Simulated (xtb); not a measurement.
# GFN2-xTB run of GeCl2OF (SMILES [O][Ge]([F])([Cl])[Cl])

Aim: an optimisation with harmonic vibrations of GeCl2OF. 

The results are computed with xtb 6.7.1 later snapshot.

4 further runs of the same task are left out: 1 that didn't finish, 3 set aside as unsound or not needed.

## 1. Starting point

GeCl2OF has 5 atoms, charge 0, and is taken as a doublet. SMILES: `[O][Ge]([F])([Cl])[Cl]`. The shape comes from a force field and isn't a relaxed structure. The run starts from this shape.

Bond lengths: O1–Ge2 1.855 Å, Ge2–F3 1.764 Å, Ge2–Cl4 2.117 Å, Ge2–Cl5 2.172 Å. Angles: O1–Ge2–F3 110.7°, O1–Ge2–Cl4 109.0°, O1–Ge2–Cl5 108.9°, F3–Ge2–Cl4 110.2°, F3–Ge2–Cl5 110.1°, Cl4–Ge2–Cl5 108.0°.

## 2. An optimisation with harmonic vibrations at GFN2-xTB

Input file input.inp:

```
$chrg 0
$spin 1
$end
```

Input file struc.sdf:

```

     RDKit          3D

  5  4  0  0  0  0  0  0  0  0999 V2000
    1.1132   -1.3660    0.7162 O   0  0  0  0  0  1  0  0  0  0  0  0
   -0.0117   -0.0339    0.0831 Ge  0  0  0  0  0  4  0  0  0  0  0  0
   -1.0172    0.6028    1.3856 F   0  0  0  0  0  0  0  0  0  0  0  0
   -1.2284   -0.8334   -1.4532 Cl  0  0  0  0  0  0  0  0  0  0  0  0
    1.1940    1.5568   -0.7731 Cl  0  0  0  0  0  0  0  0  0  0  0  0
  2  1  1  0
  3  2  1  0
  4  2  1  0
  5  2  1  0
M  RAD  1   1   2
M  END
$$$$
```

On the command line:

```bash
$ xtb struc.sdf --input input.inp --json --gfn 2 --ohess | tee run.log
```

Log:

```text
* xtb version 6.7.1
   ID    Z sym.   atoms
    1    8 O      1
    2   32 Ge     2
    3    9 F      3
    4   17 Cl     4, 5

           -------------------------------------------------
          |                Calculation Setup                |
           -------------------------------------------------

          program call               : xtb struc.sdf --input input.inp --json --gfn 2 --ohess
          coordinate file            : struc.sdf
          omp threads                :                     1

           -------------------------------------------------
          |                 G F N 2 - x T B                 |
           -------------------------------------------------

      * Hamiltonian:
        H0-scaling (s, p, d)           1.850000    2.230000    2.230000
        zeta-weighting                 0.500000
      * Dispersion:
        s8                             2.700000
        a1                             0.520000
        a2                             5.000000
        s9                             5.000000
      * Repulsion:
        kExp                           1.500000    1.000000
        rExp                           1.000000
      * Coulomb:
        alpha                          2.000000
        third order                    shell-resolved
        anisotropic                    true
        a3                             3.000000
        a5                             4.000000
        cn-shift                       1.200000
        cn-exp                         4.000000
        max-rad                        5.000000

          ...................................................
          :                      SETUP                      :
          :.................................................:
          :  # basis functions                  38          :
          :  # atomic orbitals                  35          :
          :  # shells                           13          :
          :  # electrons                        31          :
          :  max. iterations                   250          :
          :  Hamiltonian                  GFN2-xTB          :
          :  restarted?                      false          :
          :  GBSA solvation                  false          :
          :  PC potential                    false          :
          :  electronic temp.          300.0000000     K    :
          :  accuracy                    1.0000000          :
          :  -> integral cutoff          0.2500000E+02      :
          :  -> integral neglect         0.1000000E-07      :
          :  -> SCF convergence          0.1000000E-05 Eh   :
          :  -> wf. convergence          0.1000000E-03 e    :
          :  Broyden damping             0.4000000          :
          :  net charge                          0          :
          :  unpaired electrons                  1          :
          ...................................................

 iter      E             dE          RMSdq      gap      omega  full diag
   1    -18.5878374 -0.185878E+02  0.124E+01    4.08       0.0  T
   2    -18.3057002  0.282137E+00  0.141E+01    6.49       1.0  T
   3    -19.7967421 -0.149104E+01  0.555E+00    4.51       1.0  T
[... 17 lines of this table left out ...]
  21    -19.8684854 -0.398820E-08  0.563E-04    5.05      79.5  T

   *** convergence criteria satisfied after 21 iterations ***

         #    Occupation            Energy/Eh            Energy/eV
      -------------------------------------------------------------
         1        2.0000           -1.1019669             -29.9860
       ...           ...                  ...                  ...
        10        2.0000           -0.5158486             -14.0370
        11        2.0000           -0.4987420             -13.5715
        12        2.0000           -0.4972615             -13.5312
[... 8 lines of this table left out ...]
        21                         -0.0436387              -1.1875
       ...                                ...                  ...
        35                          0.9893375              26.9212
      -------------------------------------------------------------
                  HL-Gap            0.1857228 Eh            5.0538 eV
             Fermi-level           -0.4381356 Eh          -11.9223 eV

 SCC (total)                   0 d,  0 h,  0 min,  0.006 sec
 SCC setup                      ...        0 min,  0.000 sec (  0.824%)
 Dispersion                     ...        0 min,  0.000 sec (  0.274%)
 classical contributions        ...        0 min,  0.000 sec (  0.055%)
 integral evaluation            ...        0 min,  0.001 sec ( 11.021%)
 iterations                     ...        0 min,  0.004 sec ( 70.835%)
 molecular gradient             ...        0 min,  0.001 sec ( 15.753%)
 printout                       ...        0 min,  0.000 sec (  1.085%)

[... 3 lines left out ...]
         :: total energy             -19.859909285261 Eh    ::
[... 32 lines left out ...]
          :   energy convergence         0.5000000E-05 Eh   :
          :   grad. convergence          0.1000000E-02 Eh/α :
[... 26 lines left out ...]
 * total energy  :   -19.8599093 Eh     change       -0.1221711E-08 Eh
[... 16 lines left out ...]
 * total energy  :   -19.8690981 Eh     change       -0.9188817E-02 Eh
[... 16 lines left out ...]
 * total energy  :   -19.8699901 Eh     change       -0.8920001E-03 Eh
[... 16 lines left out ...]
 * total energy  :   -19.8751422 Eh     change       -0.5152059E-02 Eh
[... 16 lines left out ...]
 * total energy  :   -19.8758874 Eh     change       -0.7452103E-03 Eh
[... 16 lines left out ...]
 * total energy  :   -19.8760006 Eh     change       -0.1132559E-03 Eh
[... 16 lines left out ...]
 * total energy  :   -19.8760134 Eh     change       -0.1272816E-04 Eh
[... 16 lines left out ...]
 * total energy  :   -19.8760177 Eh     change       -0.4340826E-05 Eh
[... 4 lines left out ...]
   *** GEOMETRY OPTIMIZATION CONVERGED AFTER 8 ITERATIONS ***
[... 2 lines left out ...]
 total energy gain   :        -0.0161084 Eh      -10.1082 kcal/mol
[... 15 lines left out ...]
 final structure:
[... 33 lines left out ...]
          |                Final Singlepoint                |
[... 18 lines left out ...]
          :  -> SCF convergence          0.1000000E-05 Eh   :
          :  -> wf. convergence          0.1000000E-03 e    :
[... 10 lines left out ...]
   *** convergence criteria satisfied after 3 iterations ***
[... 28 lines left out ...]
         :: total energy             -19.876017697982 Eh    ::
[... 23 lines left out ...]
writing file <hessian>, containing the non-mass-weighted Hessian matrix in atomic units (Eₕ/Bohr²).
[... 51 lines left out ...]
Topologies differ in bond orders
Writing corrected topology to xtbtopo.sdf

molecular dipole:
                 x           y           z       tot (Debye)
 q only:       -0.069       0.389      -1.077
   full:       -0.207       0.541      -1.108       3.179
molecular quadrupole (traceless):
                xx          xy          yy          xz          yz          zz
 q only:       -0.029       3.730       0.038       0.953       0.221      -0.009
  q+dip:        0.328       4.936       0.229       1.064       0.733      -0.556
   full:        0.180       5.395       0.106       1.155       0.661      -0.286

           -------------------------------------------------
          |                Geometry Summary                 |
           -------------------------------------------------

      molecular mass/u    :      178.5312334
   center of mass at/Å    :       -0.0004504       0.0464452      -0.1777546
  moments of inertia/u·Å² :        0.1829545E+03   0.2967182E+03   0.3357729E+03
rotational constants/cm⁻¹ :        0.9214110E-01   0.5681361E-01   0.5020546E-01

 * 4 selected distances

     #   Z          #   Z                                           value/Å
     1   8          2  32                                         1.6307241 (min)
     2  32          3   9                                         1.7498442
     2  32          4  17                                         2.1346226 (max)
     2  32          5  17                                         2.1344147

 * 3 distinct bonds (by element types)

   Z      Z             #   av. dist./Å        max./Å        min./Å
   8 O   32 Ge          1     1.6307241     1.6307241     1.6307241
   9 F   32 Ge          1     1.7498442     1.7498442     1.7498442
  17 Cl  32 Ge          2     2.1345186     2.1346226     2.1344147

           -------------------------------------------------
          |               Frequency Printout                |
           -------------------------------------------------
 projected vibrational frequencies (cm⁻¹)
eigval :       -0.00    -0.00    -0.00    -0.00     0.00     0.00
eigval :       78.41    91.91   139.29   139.96   196.51   294.78
eigval :      301.15   448.67   736.46
 reduced masses (amu)
Molecule has the following symmetry elements: (sigma)
It seems to be the Cs point group
    1:     32.95    2:     33.99    3:     24.76    4:     30.16    5:     33.20    6:     28.71
    7:     19.73    8:     34.70    9:     23.21   10:     29.03   11:     19.92   12:     37.88
   13:     41.05   14:     22.08   15:     18.37
 IR intensities (km·mol⁻¹)
    1:      0.90    2:      0.36    3:      1.13    4:      0.46    5:      0.34    6:      0.31
    7:      5.98    8:      0.09    9:     12.12   10:      3.94   11:     31.29   12:      2.28
   13:      1.30   14:     90.69   15:     14.05
 Raman intensities (Ä⁴*amu⁻¹)
    1:      0.00    2:      0.00    3:      0.00    4:      0.00    5:      0.00    6:      0.00
    7:      0.00    8:      0.00    9:      0.00   10:      0.00   11:      0.00   12:      0.00
   13:      0.00   14:      0.00   15:      0.00
 output can be read by thermo (or use thermo option).
 writing <g98.out> molden fake output.
 recommended (thermochemical) frequency scaling factor: 1.0
           -------------------------------------------------
          |             Thermodynamic Functions             |
           -------------------------------------------------

cs  symmetry found (for desy threshold:  0.10E+00) used in thermo

          ...................................................
          :                      SETUP                      :
          :.................................................:
          :  # frequencies                           9      :
          :  # imaginary freq.                       0      :
          :  linear?                             false      :
          :  only rotor calc.                    false      :
          :  symmetry                               cs      :
          :  rotational number                       1      :
          :  scaling factor                  1.0000000      :
          :  rotor cutoff                   50.0000000 cm⁻¹ :
          :  imag. cutoff                  -20.0000000 cm⁻¹ :
          :.................................................:

    mode    ω/cm⁻¹     T·S(HO)/kcal·mol⁻¹    T·S(FR)/kcal·mol⁻¹   T·S(vib)
   ------------------------------------------------------------------------
       1     78.41    -1.17185 ( 85.81%)    -0.92304 ( 14.19%)    -1.13654
       2     91.91    -1.07903 ( 91.95%)    -0.87601 (  8.05%)    -1.06267
       3    139.29    -0.83885 ( 98.37%)    -0.75290 (  1.63%)    -0.83745
       4    139.96    -0.83612 ( 98.40%)    -0.75148 (  1.60%)    -0.83477
       5    196.51    -0.64564 ( 99.58%)    -0.65099 (  0.42%)    -0.64566
       6    294.78    -0.43124 ( 99.92%)    -0.53090 (  0.08%)    -0.43132
   ------------------------------------------------------------------------

   temp. (K)  partition function   enthalpy   heat capacity  entropy
                                   cal/mol     cal/K/mol   cal/K/mol   J/K/mol
 298.15  VIB   120.                 2902.581     14.821     19.073
         ROT  0.326E+06              888.727      2.981     28.209
         INT  0.393E+08             3791.308     17.802     47.282
         TR   0.730E+26             1481.212      4.968     41.446
         TOT                        5272.5208    22.7699    88.7277   371.2365

       T/K    H(0)-H(T)+PV         H(T)/Eh          T*S/Eh         G(T)/Eh
   ------------------------------------------------------------------------
    298.15    0.840230E-02    0.139317E-01    0.421574E-01   -0.282256E-01
   ------------------------------------------------------------------------

         :::::::::::::::::::::::::::::::::::::::::::::::::::::
         ::                  THERMODYNAMIC                  ::
         :::::::::::::::::::::::::::::::::::::::::::::::::::::
         :: total free energy         -19.904243344979 Eh   ::
         ::.................................................::
         :: total energy              -19.876017697983 Eh   ::
         :: zero point energy           0.005529427842 Eh   ::
         :: G(RRHO) w/o ZPVE           -0.033755074838 Eh   ::
         :: G(RRHO) contrib.           -0.028225646996 Eh   ::
         :::::::::::::::::::::::::::::::::::::::::::::::::::::

optimized geometry written to: xtbopt.sdf

           -------------------------------------------------
          | TOTAL ENERGY              -19.876017697983 Eh   |
          | TOTAL ENTHALPY            -19.862085973490 Eh   |
          | TOTAL FREE ENERGY         -19.904243344979 Eh   |
          | GRADIENT NORM               0.000756802646 Eh/α |
          | HOMO-LUMO GAP               6.212335146282 eV   |
           -------------------------------------------------

------------------------------------------------------------------------
------------------------------------------------------------------------
 total:
 * wall-time:     0 d,  0 h,  0 min,  0.155 sec
 *  cpu-time:     0 d,  0 h,  0 min,  0.155 sec
 * ratio c/w:     1.000 speedup
 SCF:
 * wall-time:     0 d,  0 h,  0 min,  0.006 sec
 *  cpu-time:     0 d,  0 h,  0 min,  0.006 sec
 * ratio c/w:     1.000 speedup
 ANC optimizer:
 * wall-time:     0 d,  0 h,  0 min,  0.036 sec
 *  cpu-time:     0 d,  0 h,  0 min,  0.036 sec
 * ratio c/w:     1.000 speedup
 analytical hessian:
 * wall-time:     0 d,  0 h,  0 min,  0.106 sec
 *  cpu-time:     0 d,  0 h,  0 min,  0.106 sec
 * ratio c/w:     1.000 speedup
```

Standard error:

```text
normal termination of xtb
```

Wall time 0.17 s (1 thread of Arm Neoverse V2, shared host).

## 3. Outcome

At GFN2-xTB:

```
                      quantity          value
       total energy at the end   -19.87602 Eh
                 dipole moment         3.18 D
   HOMO energy (partly filled)      -13.25 eV
                   LUMO energy       -7.04 eV
             dispersion energy  -11.62 kJ/mol
mean polarisability (D4 model)     67.3 bohr³
    lowest harmonic wavenumber        78 cm⁻¹
   highest harmonic wavenumber       736 cm⁻¹
             zero-point energy    14.5 kJ/mol
```

What this shows: At the final geometry: Bond lengths: O1–Ge2 1.631 Å, Ge2–F3 1.750 Å, Ge2–Cl4 2.135 Å, Ge2–Cl5 2.134 Å. Angles: O1–Ge2–F3 115.6°, O1–Ge2–Cl4 110.0°, O1–Ge2–Cl5 110.1°, F3–Ge2–Cl4 104.0°, F3–Ge2–Cl5 104.0°, Cl4–Ge2–Cl5 113.0°. All 9 modes are real, so the shape is a minimum at this level.
